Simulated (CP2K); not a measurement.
**C6H15N (dipropylamine), run twice**

Wanted: energy and gradient of C6H15N (dipropylamine), PM3.

The calculation is run with CP2K 2026.2.

2 further runs of the same task are left out: 1 that didn't finish, 1 set aside as unsound or not needed.

## Step 1: The system as given

C6H15N has 22 atoms, charge 0, and is taken as a singlet. As SMILES, `CCCNCCC`. Geometry: relaxed at GFN2-xTB. This is one conformer, not always the lowest.

Some bond lengths: C1–C2 1.523 Å, C2–C3 1.527 Å, C3–N4 1.449 Å, N4–C5 1.449 Å, C5–C6 1.528 Å, C6–C7 1.525 Å, C1–H8 1.088 Å, C1–H9 1.086 Å, C1–H10 1.087 Å, C2–H11 1.093 Å, C2–H12 1.092 Å, C3–H13 1.095 Å, C3–H14 1.107 Å, N4–H15 1.016 Å, C5–H16 1.095 Å, C5–H17 1.107 Å. Some angles: C1–C2–C3 111.6°, C2–C3–N4 110.7°, C3–N4–C5 113.4°, N4–C5–C6 111.3°, C5–C6–C7 113.2°, C1–C2–H11 109.5°, C1–C2–H12 110.0°, C3–C2–H11 109.1°, C3–C2–H12 108.9°, C2–C1–H8 110.7°.

## Step 2: The input as first written

molecule.xyz reads:

```xyz
22

C      1.714040     1.732750    -1.705180
C      1.319230     0.310600    -2.081520
C     -0.062660    -0.050210    -1.542260
N     -0.081530     0.015890    -0.094830
C     -1.360140    -0.346060     0.482140
C     -1.339280    -0.219150     2.004700
C     -0.500260    -1.295640     2.684600
H      2.727950     1.949220    -2.033560
H      1.655770     1.856570    -0.627630
H      1.039360     2.448300    -2.169010
H      2.054100    -0.391290    -1.678590
H      1.314020     0.199950    -3.168010
H     -0.799880     0.669500    -1.913680
H     -0.354260    -1.049650    -1.919280
H      0.642330    -0.594400     0.274260
H     -2.103830     0.347670     0.075260
H     -1.674600    -1.369670     0.201660
H     -0.949620     0.766550     2.262970
H      0.118470     0.015890    -0.094830
H      0.547540    -1.208720     2.407150
H     -0.569570    -1.199320     3.765780
H     -0.852080    -2.287470     2.406220
```

job.inp reads:

```
&GLOBAL
 PROJECT job
 RUN_TYPE ENERGY_FORCE
 PRINT_LEVEL MEDIUM
&END GLOBAL

&FORCE_EVAL
 METHOD Quickstep
 &DFT
  CHARGE 0
  MULTIPLICITY 1
  &QS
   METHOD PM3
   EPS_DEFAULT 1.0E-10
   &SE
    &COULOMB
     CUTOFF [angstrom] 50
     RC_RANGE [angstrom] 0
    &END COULOMB
    &EXCHANGE
     CUTOFF [angstrom] 50
     RC_RANGE [angstrom] 0
    &END EXCHANGE
   &END SE
  &END QS
  # no periodic images
  &POISSON
   PERIODIC NONE
   POISSON_SOLVER ANALYTIC
  &END POISSON
  # self-consistent field
  &SCF
   SCF_GUESS ATOMIC
   EPS_SCF 1.0E-06
   MAX_SCF 90
   ADDED_MOS 8
   &DIAGONALIZATION
    ALGORITHM STANDARD
   &END DIAGONALIZATION
   &MIXING
    METHOD DIRECT_P_MIXING
    ALPHA 0.4
   &END MIXING
  &END SCF
  # extra output
  &PRINT
   &MOMENTS
    PERIODIC F
    REFERENCE COM
    MAX_MOMENT 1
   &END MOMENTS
   &MO ON
    ENERGIES T
    OCCUPATION_NUMBERS T
    NDIGITS 6
    &EACH
     QS_SCF 0
    &END EACH
    ADD_LAST NUMERIC
   &END MO
   &HIRSHFELD OFF
   &END HIRSHFELD
  &END PRINT
 &END DFT
 &SUBSYS
  # vacuum box
  &CELL
   ABC [angstrom] 20.8 20.7 22.9
   PERIODIC NONE
  &END CELL
  &TOPOLOGY
   COORD_FILE_NAME molecule.xyz
   COORD_FILE_FORMAT XYZ
   &CENTER_COORDINATES
   &END CENTER_COORDINATES
  &END TOPOLOGY
 &END SUBSYS
 # extra output
 &PRINT
  &FORCES ON
  &END FORCES
 &END PRINT
&END FORCE_EVAL
```

Command:

```bash
OMP_NUM_THREADS=1 cp2k.psmp -i job.inp -o job.out
```

Log:

```text
CP2K| version string:                                       CP2K version 2026.2
[...]
 GLOBAL| Method name                                                        CP2K
[...]
 GLOBAL| Run type                                                   ENERGY_FORCE
[...]
                             - Atoms:                                         22
[...]
                             - Spherical basis functions:                     43
[...]
 *** WARNING in particle_methods.F:720 :: The distance between the atoms 4 ***
 *** and 19 is only 0.200 angstrom and thus smaller than the threshold of  ***
 *** 0.500 angstrom                                                        ***
[...]
 Number of electrons:                                                         44
[...]
     1 P_Mix/Diag. 0.40E+00    0.0     0.84844535       -25.8009891031 -2.58E+01
[...]
    25 DIIS/Diag.  0.29E-06    0.0     0.00000086       -39.1253293908 -1.14E-12
  *** SCF run converged in    25 steps ***
  Core-core repulsion energy [eV]:                           4565.23501592341199
  Core Hamiltonian energy [eV]:                             -1610.89178462226437
  Two-electron integral energy [eV]:                        -8037.99517573414050
  Electronic energy [eV]:                                   -5629.88937248933416
  Total energy [eV]:                                        -1064.65435656592263
  Atomic reference energy [eV]:                              1104.34652870993068
  Heat of formation [kcal/mol]:                               915.32330679976496
[...]
 SE_DIPOLE| Moment [Debye]         -4.29910411      -1.20284725       6.89762738
 SE_DIPOLE| Derivative [a.u.]       0.00000000       0.00000000       0.00000000
 ENERGY| Total FORCE_EVAL ( QS ) energy [hartree]            -39.125329390750565
 FORCES| Atomic forces [hartree/bohr]
 FORCES|   Atom     x               y               z               |f|
 FORCES|      1 -4.82546659E-03 -1.37091779E-02 -6.09304927E-03   1.57591858E-02
 FORCES|      2 -3.92561438E-04  1.12430510E-02  9.67208358E-04   1.12914035E-02
 FORCES|      3 -5.77531425E-03 -1.44258624E-02 -9.93297177E-02   1.00537817E-01
 FORCES|      4 -2.01784513E+00 -2.08387250E-01 -3.37395484E-02   2.02885745E+00
 FORCES|      5 -6.42217348E-02 -1.68216953E-03  7.62299844E-02   9.96908795E-02
 FORCES|      6  4.56041522E-02 -2.85351765E-02 -3.63452152E-02   6.49227977E-02
 FORCES|      7 -3.66521064E-02  2.44263029E-02 -1.41479974E-02   4.62621552E-02
 FORCES|      8  5.44813552E-03  2.33866902E-03 -1.08006332E-03   6.02644923E-03
 FORCES|      9  3.75159125E-03  6.07264659E-03  7.07236024E-03   1.00483707E-02
 FORCES|     10 -2.95987158E-03  6.61664273E-03 -2.50798461E-03   7.67012306E-03
 FORCES|     11  8.86855226E-03 -7.17819671E-03 -2.19318267E-04   1.14116531E-02
 FORCES|     12  1.34953110E-03 -1.81828781E-03 -8.86650993E-03   9.15108753E-03
 FORCES|     13 -8.82782307E-03  5.15236713E-03 -8.14101925E-03   1.30672699E-02
[...]
```

Run time: 0.3 s. Hardware: 1 thread of Arm Neoverse V1, shared host.

## Step 3: Reading the log

The program ended normally, but the settings are unsound, so its numbers aren't properties of the molecule.

What is wrong: two atoms lie on top of or far too near each other. As the program read them, the closest atoms are 0.20 Å apart, against 1.02 Å in the sound input.

## Step 4: Second attempt

Edit molecule.xyz of step 2 so:

```diff
@@ -20,3 +20,3 @@
 H     -0.949620     0.766550     2.262970
-H      0.118470     0.015890    -0.094830
+H     -2.366630    -0.285410     2.368810
 H      0.547540    -1.208720     2.407150
```

qs.inp reads:

```
&FORCE_EVAL
 METHOD QS
 &DFT
  &QS
   METHOD PM3
   EPS_DEFAULT 1.0E-10
   &SE
    &COULOMB
     CUTOFF [angstrom] 50
     RC_RANGE [angstrom] 0
    &END COULOMB
    &EXCHANGE
     CUTOFF [angstrom] 50
     RC_RANGE [angstrom] 0
    &END EXCHANGE
   &END SE
  &END QS
  &POISSON
   PERIODIC NONE
   POISSON_SOLVER ANALYTIC
  &END POISSON
  &SCF
   SCF_GUESS ATOMIC
   EPS_SCF 1.0E-06
   MAX_SCF 80
   ADDED_MOS 8
   &DIAGONALIZATION
    ALGORITHM STANDARD
   &END DIAGONALIZATION
   &MIXING
    METHOD DIRECT_P_MIXING
    ALPHA 0.4
   &END MIXING
  &END SCF
  &PRINT
   &MOMENTS
    PERIODIC F
    REFERENCE COM
    MAX_MOMENT 1
   &END MOMENTS
   &MO ON
    ENERGIES T
    OCCUPATION_NUMBERS T
    NDIGITS 6
    &EACH
     QS_SCF 0
    &END EACH
    ADD_LAST NUMERIC
   &END MO
   &HIRSHFELD OFF
   &END HIRSHFELD
  &END PRINT
 &END DFT
 &SUBSYS
  &CELL
   ABC 21.1 20.7 22.9
   PERIODIC NONE
  &END CELL
  &TOPOLOGY
   COORD_FILE_NAME molecule.xyz
   COORD_FILE_FORMAT XYZ
   &CENTER_COORDINATES
   &END CENTER_COORDINATES
  &END TOPOLOGY
 &END SUBSYS
 &PRINT
  &FORCES ON
  &END FORCES
 &END PRINT
&END FORCE_EVAL

&GLOBAL
 PROJECT qs
 RUN_TYPE ENERGY_FORCE
 PRINT_LEVEL MEDIUM
&END GLOBAL
```

Command:

```bash
OMP_NUM_THREADS=1 cp2k.psmp -i qs.inp > qs.out 2>&1
```

Log:

```text
CP2K| version string:                                       CP2K version 2026.2
[...]
 GLOBAL| Method name                                                        CP2K
[...]
 GLOBAL| Run type                                                   ENERGY_FORCE
[...]
                             - Atoms:                                         22
[...]
                             - Spherical basis functions:                     43
[...]
 Number of electrons:                                                         44
[...]
     1 P_Mix/Diag. 0.40E+00    0.0     0.84837574       -27.2729334612 -2.73E+01
[...]
    17 DIIS/Diag.  0.12E-06    0.0     0.00000014       -40.6256311732 -3.47E-12
  *** SCF run converged in    17 steps ***
  Core-core repulsion energy [eV]:                           4436.72889316412329
  Core Hamiltonian energy [eV]:                             -1633.61597067672915
  Two-electron integral energy [eV]:                        -7817.18513351439560
  Electronic energy [eV]:                                   -5542.20853743392672
  Total energy [eV]:                                        -1105.47964426980366
  Atomic reference energy [eV]:                              1104.34652870993068
  Heat of formation [kcal/mol]:                               -26.13026763781330
[...]
 SE_DIPOLE| Moment [Debye]          0.25034495       1.03034261       0.21226143
 SE_DIPOLE| Derivative [a.u.]       0.00000000       0.00000000       0.00000000
 ENERGY| Total FORCE_EVAL ( QS ) energy [hartree]            -40.625631173236769
 FORCES| Atomic forces [hartree/bohr]
 FORCES|   Atom     x               y               z               |f|
 FORCES|      1 -3.69330806E-03 -1.43315740E-02 -5.97418508E-03   1.59601198E-02
 FORCES|      2 -4.61233783E-03  1.14691766E-02  8.23526671E-03   1.48537972E-02
 FORCES|      3  8.33743591E-03 -8.50113320E-04 -2.27339465E-02   2.42294832E-02
 FORCES|      4  2.70827351E-02 -4.02753921E-03  1.85126800E-02   3.30517009E-02
 FORCES|      5 -1.61119919E-02 -8.70239834E-03  1.72418252E-02   2.51517108E-02
 FORCES|      6  1.00432948E-02 -1.19195026E-02 -4.39447714E-03   1.61942503E-02
 FORCES|      7 -9.95593903E-03  1.04813368E-02 -7.55842254E-03   1.63128445E-02
 FORCES|      8  5.54455034E-03  2.42360410E-03 -1.26058972E-03   6.18101786E-03
 FORCES|      9  1.88485185E-03  4.46590406E-03  7.33964167E-03   8.79586866E-03
 FORCES|     10 -3.15801352E-03  6.05651272E-03 -2.30453508E-03   7.20869459E-03
 FORCES|     11  8.21982715E-03 -6.40334265E-03  4.11718919E-04   1.04277451E-02
 FORCES|     12  1.26506339E-03 -2.02522620E-03 -8.93641888E-03   9.24994643E-03
 FORCES|     13 -6.75038130E-03  4.32762302E-03 -3.76109537E-03   8.85673795E-03
[...]
```

Run time: 0.28 s. Hardware: 1 thread of Arm Neoverse V1, shared host.

## Step 5: Outcome

At PM3:

```
                                 quantity           value
                             total energy    -40.62563 Eh
                            dipole moment          1.08 D
                              HOMO energy        -9.10 eV
                              LUMO energy         2.88 eV
                            HOMO–LUMO gap        11.97 eV
heat of formation at this unrelaxed shape  -26.1 kcal/mol
                 largest force on an atom      1.700 eV/Å
```

What this shows: The first attempt's energy was +40.825 eV off this one. The largest force is 1.70 eV/Å: the shape isn't a stationary point for this species at this level.
